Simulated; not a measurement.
# FeC2N2: from a guess to a relaxed structure, part 2 of 3

Where does this trial cell of FeC2N2 go when cell and atoms are let free?

DFT PBE, scalar-relativistic, plane waves, PAW. The steps go on from the part before.

## 3. Rough relaxation on the coarse mesh

The input, input.yaml:

```yaml
crystal:
  lattice:
    - [5.93285137, 0.0, 0.0]
    - [0.0, 5.93285137, 0.0]
    - [0.0, 0.0, 5.93285137]
  atoms:
    - { symbol: Fe, position: [0.0, 0.0, 0.0], spin: 4.0 }
    - { symbol: Fe, position: [0.5, 0.5, 0.5], spin: 4.0 }
    - { symbol: C, position: [0.18859478, 0.18859478, 0.18859478] }
    - { symbol: C, position: [0.18859478, 0.81140522, 0.81140522] }
    - { symbol: C, position: [0.81140522, 0.18859478, 0.81140522] }
    - { symbol: C, position: [0.81140522, 0.81140522, 0.18859478] }
    - { symbol: "N", position: [0.30245232, 0.30245232, 0.30245232] }
    - { symbol: "N", position: [0.30245232, 0.69754768, 0.69754768] }
    - { symbol: "N", position: [0.69754768, 0.30245232, 0.69754768] }
    - { symbol: "N", position: [0.69754768, 0.69754768, 0.30245232] }
basis:
  ecutwfc: 420
kpoints:
  mp_grid: { grid: [4, 4, 4] }
hamiltonian:
  xc: pbe
scf:
  occupations: { method: gaussian, width: 0.1 }
  lower_state_search: "off"
output:
  forces: true
  stress: true
  eigenvalues: true
  populations: true
magnetization:
  spin_polarized: true
relax:
  adjacent_minimum: "off"
  f_tol: 0.04
  max_steps: 70
  cell: { stress_tol: 0.4 }
```

Started as:

```
dft run input.yaml --threads 1 --pin off --max-ram 2560MiB --backend cpu --events-out ev --progress --plain --runs-dir out
```

The program printed:

```text
Warning: RAYON_NUM_THREADS=1 ignored (pool sized by the plan → 1); use --threads N
Engine: dft, x86_64-unknown-linux-gnu
Pseudopotentials: kind: paw
Pseudopotential: Fe, paw, valence charge 16, recommended cutoff 420 eV (normal), Fe.paw
Pseudopotential: C, paw, valence charge 4, recommended cutoff 420 eV (normal), C.paw
Pseudopotential: N, paw, valence charge 5, recommended cutoff 420 eV (normal), N.paw
Functional definition: PBE
  parameter kappa = 0.804
  parameter beta = 0.06672455060314922
  exchange = pbe_x(kappa = kappa, mu = beta*pi^2/3)
  correlation = pbe_c(beta = beta)
Crystal: 10 atoms, lattice volume = 208.829 Å³
Basis set: ecut = 420 eV, 4067 PW (Γ), exchange–correlation on 80×80×80 points (8 copies of the dense FFT grid, shifted against one another)
Bands: 48, of which v1, the nominal top of the filled ones, is band 34 counted from 1 (33 counted from 0)
Symmetry: 24 space group operations
Space group: P-43m (ITA 215), of the structure as read, at distance tolerance 5.9e-5 Å
Magnetic group: BNS 215.70 (UNI 1572), of the structure as read, at distance tolerance 5.9e-5 Å
k-points: 10 of 64 (time reversal used)
Non-local potential: Fe, projectors of the file, l = 0: 3, l = 1: 2, l = 2: 3, l = 3: 1
Non-local potential: C, projectors of the file, l = 0: 2, l = 1: 2, l = 2: 1
Non-local potential: N, projectors of the file, l = 0: 2, l = 1: 2, l = 2: 1
PAW form: soft (Blöchl's): semilocal exchange-correlation on the pseudo side does not see the compensation charge
PAW one-centre angular grid: Fe, 590 points (default); XC on 64 Gauss nodes
PAW one-centre angular grid: C, 110 points (default); XC on 64 Gauss nodes
PAW one-centre angular grid: N, 110 points (default); XC on 64 Gauss nodes
Initial density: superposition of atomic densities (chi_scale 0.1, normalization cell, long waves kept (reshape's long-wave potential 0.12 eV rms))
Starting moments: Σ|m| = 8 μB on 2 of 10 sites
Initial wavefunctions: pseudopotential atomic-orbital guess
Functional: x = pbe(κ = 0.804, μ = 0.2195149727645171), c = pbe(β = 0.06672455060314922)
SCF iter   1: F=—  HF=-11505.102084 eV  |F-HF|=—  |Δ(HF+E_count)|=         —  Δρ=1.14e-1 (↑5.26e-2 ↓1.14e-1)  dr2=5.70e1  dr2_m=4.73e0  M=8.000 μB ∫|m|=8.001 μB  β_m=0.30  ethr=3.10e-3  ⟨swp⟩=6.7  Hψ=4042  notcnv=0
preconditioner: auto → Resta (q_TF=auto, 2.263 Å⁻¹)  ε∞=4.0  [insulator: Δε(μ)=0.768 eV  Ē_g=10.697 eV  σ=0.100 eV  W_gap=1.00  n_scr=32 (ndim 8)  ℏωp=18.5 eV  f_vac=0.234  D(μ)=0.00/eV (n_scr^D=0)  ε∞_Penn≈4.0]
spin=Collinear: Resta preconditioning applied to the charge; magnetization (m = ρ↑ − ρ↓) channel mixes plain (no charge-response kernel on spin).
SCF iter   2: F=—  HF=-11508.530974 eV  |F-HF|=—  |Δ(HF+E_count)|=    3.43e0  Δρ=2.33e-1 (↑1.61e-1 ↓2.33e-1)  dr2=2.86e2  dr2_m=2.55e1  M=2.000 μB ∫|m|=2.747 μB  β_m=0.30  ethr=3.10e-3  ⟨swp⟩=4.1  Hψ=2265  notcnv=0  defer=113
SCF iter   3: F=—  HF=-11500.617861 eV  |F-HF|=—  |Δ(HF+E_count)|=    7.91e0  Δρ=8.65e-2 (↑3.11e-2 ↓8.65e-2)  dr2=3.25e1  dr2_m=2.82e0  M=7.998 μB ∫|m|=7.999 μB  β_m=0.30  ethr=3.10e-3  ⟨swp⟩=3.6  Hψ=2220  notcnv=0  defer=132
SCF iter   4: F=—  HF=-11498.042390 eV  |F-HF|=—  |Δ(HF+E_count)|=    2.58e0  Δρ=6.30e-2 (↑2.00e-2 ↓6.30e-2)  dr2=1.90e1  dr2_m=1.34e0  M=8.000 μB ∫|m|=8.002 μB  β_m=0.30  ethr=3.10e-3  ⟨swp⟩=3.4  Hψ=1865  notcnv=0  defer=116
SCF iter   5: F=—  HF=-11496.199194 eV  |F-HF|=—  |Δ(HF+E_count)|=    1.84e0  Δρ=3.64e-2 (↑1.18e-2 ↓3.64e-2)  dr2=3.16e0  dr2_m=6.34e-1  M=8.000 μB ∫|m|=8.004 μB  β_m=0.30  ethr=3.10e-3  ⟨swp⟩=3.7  Hψ=1814  notcnv=0  defer=116
Mixer restart at iter 5: flushing history
spin-set hold released at iteration 5 (the charge has settled, or the pull on large starting moments outlasts its swing): the magnetisation degrees of freedom join the quasi-Newton model from the next iteration; the mixer history was flushed
SCF iter   6: F=—  HF=-11497.293276 eV  |F-HF|=—  |Δ(HF+E_count)|=    1.09e0  Δρ=5.91e-2 (↑1.67e-2 ↓5.91e-2)  dr2=1.55e1  dr2_m=9.52e-1  M=8.000 μB ∫|m|=8.004 μB  β_m=0.16  ethr=3.10e-3  ⟨swp⟩=2.5  Hψ=1559  notcnv=0  defer=116  recentre
SCF iter   7: F=—  HF=-11496.175957 eV  |F-HF|=—  |Δ(HF+E_count)|=    1.12e0  Δρ=1.14e-2 (↑8.50e-3 ↓1.14e-2)  dr2=2.31e-1  dr2_m=8.66e-2  M=8.000 μB ∫|m|=8.005 μB  β_m=0.32  ethr=3.10e-3  ⟨swp⟩=3.0  Hψ=1439  notcnv=0  defer=116
SCF iter   8: F=—  HF=-11496.436916 eV  |F-HF|=—  |Δ(HF+E_count)|=   2.61e-1  Δρ=5.30e-2 (↑3.58e-3 ↓5.30e-2)  dr2=7.62e0  dr2_m=1.36e0  M=8.000 μB ∫|m|=8.006 μB  β_m=0.14  ethr=3.39e-4  ⟨swp⟩=2.4  Hψ=1777  notcnv=0  defer=116  recentre
SCF iter   9: F=—  HF=-11496.246178 eV  |F-HF|=—  |Δ(HF+E_count)|=   1.91e-1  Δρ=1.86e-2 (↑4.38e-3 ↓1.86e-2)  dr2=7.35e-1  dr2_m=1.89e-1  M=8.000 μB ∫|m|=8.006 μB  β_m=0.46  ethr=3.39e-4  ⟨swp⟩=2.0  Hψ=1283  notcnv=0  defer=116
SCF iter  10: F=—  HF=-11496.288995 eV  |F-HF|=—  |Δ(HF+E_count)|=   4.28e-2  Δρ=1.48e-2 (↑1.08e-3 ↓1.48e-2)  dr2=5.91e-1  dr2_m=1.03e-1  M=8.000 μB ∫|m|=8.008 μB  β_m=0.55  ethr=3.39e-4  ⟨swp⟩=2.0  Hψ=1156  notcnv=0  defer=116
SCF iter  11: F=—  HF=-11496.301905 eV  |F-HF|=—  |Δ(HF+E_count)|=   1.29e-2  Δρ=1.65e-2 (↑7.62e-4 ↓1.65e-2)  dr2=8.48e-1  dr2_m=1.22e-1  M=8.000 μB ∫|m|=8.009 μB  β_m=0.40  ethr=3.39e-4  ⟨swp⟩=2.2  Hψ=1113  notcnv=0  defer=116
SCF iter  12: F=—  HF=-11496.287307 eV  |F-HF|=—  |Δ(HF+E_count)|=   1.46e-2  Δρ=7.05e-3 (↑4.89e-4 ↓7.05e-3)  dr2=1.64e-1  dr2_m=2.12e-2  M=8.000 μB ∫|m|=8.009 μB  β_m=0.43  ethr=3.39e-4  ⟨swp⟩=1.1  Hψ=951  notcnv=0  defer=116
SCF iter  13: F=—  HF=-11496.284097 eV  |F-HF|=—  |Δ(HF+E_count)|=   3.21e-3  Δρ=2.59e-4 (↑2.59e-4 ↓1.99e-4)  dr2=3.48e-4  dr2_m=2.85e-5  M=8.000 μB ∫|m|=8.009 μB  β_m=0.37  ethr=2.42e-4  ⟨swp⟩=1.0  Hψ=844  notcnv=0  defer=116
SCF iter  14: F=—  HF=-11496.284182 eV  |F-HF|=—  |Δ(HF+E_count)|=   8.41e-5  Δρ=5.53e-4 (↑1.08e-4 ↓5.53e-4)  dr2=8.50e-4  dr2_m=1.81e-4  M=8.000 μB ∫|m|=8.009 μB  β_m=0.37  ethr=5.11e-7  ⟨swp⟩=2.0  Hψ=1360  notcnv=0  defer=116
SCF iter  15: F=—  HF=-11496.284210 eV  |F-HF|=—  |Δ(HF+E_count)|=   2.80e-5  Δρ=1.43e-4 (↑6.19e-5 ↓1.43e-4)  dr2=4.89e-5  dr2_m=1.51e-5  M=8.000 μB ∫|m|=8.009 μB  β_m=0.60  ethr=5.11e-7  ⟨swp⟩=1.0  Hψ=844  notcnv=0  defer=116
SCF iter  16: F=—  HF=-11496.284290 eV  |F-HF|=—  |Δ(HF+E_count)|=   8.05e-5  Δρ=4.81e-5 (↑1.50e-5 ↓4.81e-5)  dr2=7.71e-6  dr2_m=1.05e-6  M=8.000 μB ∫|m|=8.009 μB  β_m=0.77  ethr=7.19e-8  ⟨swp⟩=2.1  Hψ=1256  notcnv=0  defer=116
SCF iter  17: F=—  HF=-11496.284291 eV  |F-HF|=—  |Δ(HF+E_count)|=   1.42e-6  Δρ=6.00e-5 (↑5.91e-6 ↓6.00e-5)  dr2=1.06e-5  dr2_m=1.61e-6  M=8.000 μB ∫|m|=8.009 μB  β_m=0.77  ethr=1.13e-8  ⟨swp⟩=1.3  Hψ=949  notcnv=0  defer=116
SCF iter  18: F=—  HF=-11496.284291 eV  |F-HF|=—  |Δ(HF+E_count)|=   1.28e-7  Δρ=2.18e-5 (↑8.01e-6 ↓2.18e-5)  dr2=2.02e-6  dr2_m=1.61e-7  M=8.000 μB ∫|m|=8.009 μB  β_m=0.57  ethr=1.13e-8  ⟨swp⟩=1.5  Hψ=863  notcnv=0  defer=116
SCF iter  19: F=-11496.284291 eV  HF=-11496.284291 eV  |F-HF|=3.48e-8  |Δ(HF+E_count)|=   4.43e-8  Δρ=3.91e-6 (↑3.91e-6 ↓1.54e-6)  dr2=4.11e-8  dr2_m=5.18e-9  M=8.000 μB ∫|m|=8.009 μB  ethr=1.47e-10  ⟨swp⟩=11.3  Hψ=4526  notcnv=0
SCF 1 converged in 19 iterations: F = -11496.284291 eV  dr2 = 4.11e-8
relax step   1: F+E_penalty+E_count = -11496.28429124 eV  Δ(F+E_penalty+E_count) = +0.000e0 eV  max|allowed force component| = 7.172e-1 eV/Å  Δτ_max = 0.0000 Å  P = -0.577 GPa  Ω = 208.829 Å³  (19 SCF iters, dr2 threshold 1.00e-7 eV, accepted)
[... 22 lines left out ...]
relax step   2: F+E_penalty+E_count = -11496.42863978 eV  Δ(F+E_penalty+E_count) = -1.443e-1 eV  max|allowed force component| = 2.973e-1 eV/Å  Δτ_max = 0.0347 Å  P = -0.490 GPa  Ω = 205.578 Å³  energy of the carried Pulay correction = +5.950e-3 eV  (13 SCF iters, dr2 threshold 1.00e-6 eV, accepted)
[... 22 lines left out ...]
relax step   3: F+E_penalty+E_count = -11496.48119243 eV  Δ(F+E_penalty+E_count) = -5.255e-2 eV  max|allowed force component| = 3.430e-2 eV/Å  Δτ_max = 0.0382 Å  P = +0.329 GPa  Ω = 201.582 Å³  energy of the carried Pulay correction = +1.340e-2 eV  (15 SCF iters, dr2 threshold 1.00e-6 eV, accepted)
[... 11 lines left out ...]
relax step   4: F+E_penalty+E_count = -11496.46979809 eV  Δ(F+E_penalty+E_count) = +1.139e-2 eV  max|allowed force component| = 3.406e-2 eV/Å  Δτ_max = 0.0000 Å  P = +0.243 GPa  Ω = 201.582 Å³  stress off target by 2.43e-1 GPa  SCF on the basis re-selected at this cell (its energy is not comparable with the rows above)  (7 SCF iters)
basis re-selected at this cell: Δ(F+E_penalty+E_count) = +1.139e-2 eV, ΔP = -0.086 GPa vs the last step (what re-selecting the basis moved, of the pressure what is left beyond the Pulay correction that the steps carried, after the strain that the cell walked since its last selection, with what the two solves' SCF thresholds leave and, on support functions, any second-order correction that the steps lacked; it is no measure of the basis error at this ecutwfc). This SCF's stress stands 2.43e-1 GPa from its target on what of the cell is left free (relax.cell.stress_tol is 4.00e-1 GPa) and its largest allowed force component is 3.41e-2 eV/Å (relax.f_tol is 4.00e-2 eV/Å): within both
SCF converged after 7 iterations
Magnetization: 8.0000 μB (38.0000 up, 30.0000 down)
Absolute magnetization: 8.0090 μB (∫|ρ↑−ρ↓|, with the PAW one-centre terms)
Spin contamination: 0.0667 ħ² per cell (⟨S²⟩ above its minimum at these occupations)
Per-site moments (μB) at R_I (Å): [(2.805369114493952, 0.8122554351682629), (3.2445429352018076, 0.7978748341049566), (0.020191026523149802, 0.484489267461721), (0.020191026523149882, 0.4844892674617218), (0.0201910265231499, 0.4844892674617218), (0.02019102652314983, 0.4844892674617218), (0.05147165996666848, 0.484489267461721), (0.05147165996666866, 0.4844892674617218), (0.05147165996666861, 0.4844892674617218), (0.05147165996666863, 0.4844892674617218)]
Free energy (F): -11496.469798 eV
Harris-Foulkes:  -11496.469798 eV  (|F-HF|=3.06e-9)
Internal energy: -11496.455498 eV  (E = F + TS)
E sigma→0 (E₀):  -11496.462648 eV
Entropy (-TS):   -0.014300 eV (-1.430 meV/atom)
Fermi energy:    1.114030 eV
--- Per-component energies (eV) ---
  E_band       = -1239.841388
  E_kinetic    = 1535.451440
  E_local      = -10502.388997  (includes V_loc(G=0)·N_el)
  E_nonlocal   = 747.772233
  E_hartree    = 4249.051531
  E_xc         = -648.738439
  E_vxc        = -819.656802  (∫ρ·V_xc dr)
  E_paw        = -3639.267643  (= ΣΔE_a)
  E_vpaw       = -699.125143  (= ΣTr[D̂ρ^β])
  E_aug_tail   = 0.002209  (compensation charges beyond the density's cutoff)
  E_ewald      = -3238.337833
  E_smearing   = -0.014300  (= −TS)
  E_closure    = -0.000000  (closes the sum)
  Σ components = -11496.469798   (vs F -11496.469798, Δ=0.00e0)
--- Forces (eV/Å), atoms counted from 1 ---
  atom   1  Fe     0.00000000     0.00000000     0.00000000
  atom   2  Fe    -0.00000000     0.00000000    -0.00000000
  atom   3  C     -0.01344385    -0.01344385    -0.01344385
  atom   4  C     -0.01344385     0.01344385     0.01344385
  atom   5  C      0.01344385    -0.01344385     0.01344385
  atom   6  C      0.01344385     0.01344385    -0.01344385
  atom   7  N     -0.03406181    -0.03406181    -0.03406181
  atom   8  N     -0.03406181     0.03406181     0.03406181
  atom   9  N      0.03406181    -0.03406181     0.03406181
  atom  10  N      0.03406181     0.03406181    -0.03406181
  max |Σ_I F_I| component: 1.39e-17 eV/Å
--- Stress (GPa, compression-positive) ---
        0.242974      -0.000000      -0.000000
       -0.000000       0.242974      -0.000000
       -0.000000      -0.000000       0.242974
  P = ⅓ Tr σ = 0.2430 GPa (2.430 kbar)
--- Band table (eV; the first three rows and the last of 20) ---
  k-point 0 ↑: bands = ["-88.7079", "-87.7952", "-54.7279", "-54.7279", "-54.7279", "-53.8169", "-53.8169", "-53.8169", "-16.6955", "-16.5554", "-16.5554", "-16.5554", "-7.3640", "-6.4938", "-6.4938", "-6.4938", "-5.0000", "-4.0431", "-4.0431", "-4.0431", "-3.7877", "-3.7877", "-3.0291", "-3.0291", "-3.0291", "-2.4867", "-2.4867", "-2.4867", "-1.9023", "-1.9023", "-0.7241", "-0.7241", "-0.6474", "-0.6474", "-0.6474", "-0.0767", "-0.0767", "-0.0767", "5.0211", "5.0211", "5.0211", "5.6289", "5.6289", "6.3695", "6.4136", "6.4136", "6.4136", "9.9679"]
[... 3 lines left out ...]
--- Relaxed structure (3 steps of the walk, 3 accepted, 1 SCFs on fresh bases) ---
  F+E_penalty+E_count = -11496.46979809 eV   max|allowed force component| = 3.406e-2 eV/Å   (the final SCF, on the basis selected at the relaxed cell)
  cell:  # Å, volume = 201.5820 Å³
    - [5.863414077012206, -6.419766481290786e-34, -3.3382785702712086e-33]
    - [-1.1555579666323415e-33, 5.863414077012206, 3.851859888774472e-33]
    - [-1.79753461476142e-33, 2.0543252740130515e-33, 5.863414077012206]
  atoms:
    - { symbol: Fe, position: [-2.3391430093780357e-19, 2.339143009378041e-19, 2.3391430093780453e-19] }
    - { symbol: Fe, position: [0.5, 0.5, 0.5] }
    - { symbol: C, position: [0.1938909240850475, 0.1938909240850475, 0.1938909240850475] }
    - { symbol: C, position: [0.1938909240850475, 0.8061090759149528, 0.8061090759149528] }
    - { symbol: C, position: [0.8061090759149528, 0.1938909240850475, 0.8061090759149528] }
    - { symbol: C, position: [0.8061090759149528, 0.8061090759149528, 0.1938909240850475] }
    - { symbol: N, position: [0.3095418236791893, 0.3095418236791893, 0.3095418236791893] }
    - { symbol: N, position: [0.3095418236791893, 0.6904581763208107, 0.6904581763208107] }
    - { symbol: N, position: [0.6904581763208107, 0.3095418236791893, 0.6904581763208107] }
    - { symbol: N, position: [0.6904581763208107, 0.6904581763208107, 0.3095418236791893] }
--- Löwdin populations: 10 sites ---
  site symbol       q [e]    m [muB]
     0     Fe     14.9811     3.1265
     1     Fe     14.7452     3.5585
     2      C      4.1159     0.1280
     3      C      4.1159     0.1280
     4      C      4.1159     0.1280
     5      C      4.1159     0.1280
     6      N      5.2979     0.1619
     7      N      5.2979     0.1619
     8      N      5.2979     0.1619
     9      N      5.2979     0.1619
  spilling = 0.009097 (of n_electrons = 68.000000)
```

Wall time 32 s (1 thread of AMD EPYC 9R45 (Zen 5), shared host); peak memory 0.56 GiB.

Step by step:

```
step  energy from step 1 (eV/cell)  largest force component (eV/Å)  pressure (GPa)  volume (Å³)
   1                        0.0000                          0.7172           -0.58       208.83
   2                       -0.1443                          0.2973           -0.49       205.58
   3                       -0.1969                          0.0343            0.33       201.58
   4                       -0.1855                          0.0341            0.24       201.58
```

Step 1 is the start. Step 4 repeats the geometry before it on a plane-wave basis chosen anew for that cell, so its energy need not be comparable with the rows above.

|  | before | after | change |
| --- | --- | --- | --- |
| a (Å) | 5.933 | 5.863 | -1.2 % |
| b (Å) | 5.933 | 5.863 | -1.2 % |
| c (Å) | 5.933 | 5.863 | -1.2 % |
| volume (Å³/atom) | 20.88 | 20.16 | -3.5 % |
| shortest distance (Å) | 1.170 | 1.175 | +0.4 % |
| space group (0.01 Å) | P-43m | P-43m | same |

Forces and stress were held to the start's 24 operations: a distortion of lower symmetry was not tested.

Per atom:

| atom | moment in the atom's sphere (μB) | Löwdin electrons |
| --- | --- | --- |
| Fe1 | 2.81 | 14.98 |
| Fe2 | 3.24 | 14.75 |
| C3 | 0.02 | 4.12 |
| C4 | 0.02 | 4.12 |
| C5 | 0.02 | 4.12 |
| C6 | 0.02 | 4.12 |
| N7 | 0.05 | 5.30 |
| N8 | 0.05 | 5.30 |
| N9 | 0.05 | 5.30 |
| N10 | 0.05 | 5.30 |

The Löwdin counts miss 0.62 of the 68 electrons, which the atomic orbitals do not span, so they are no charges.

(Continued in part 3 of 3.)
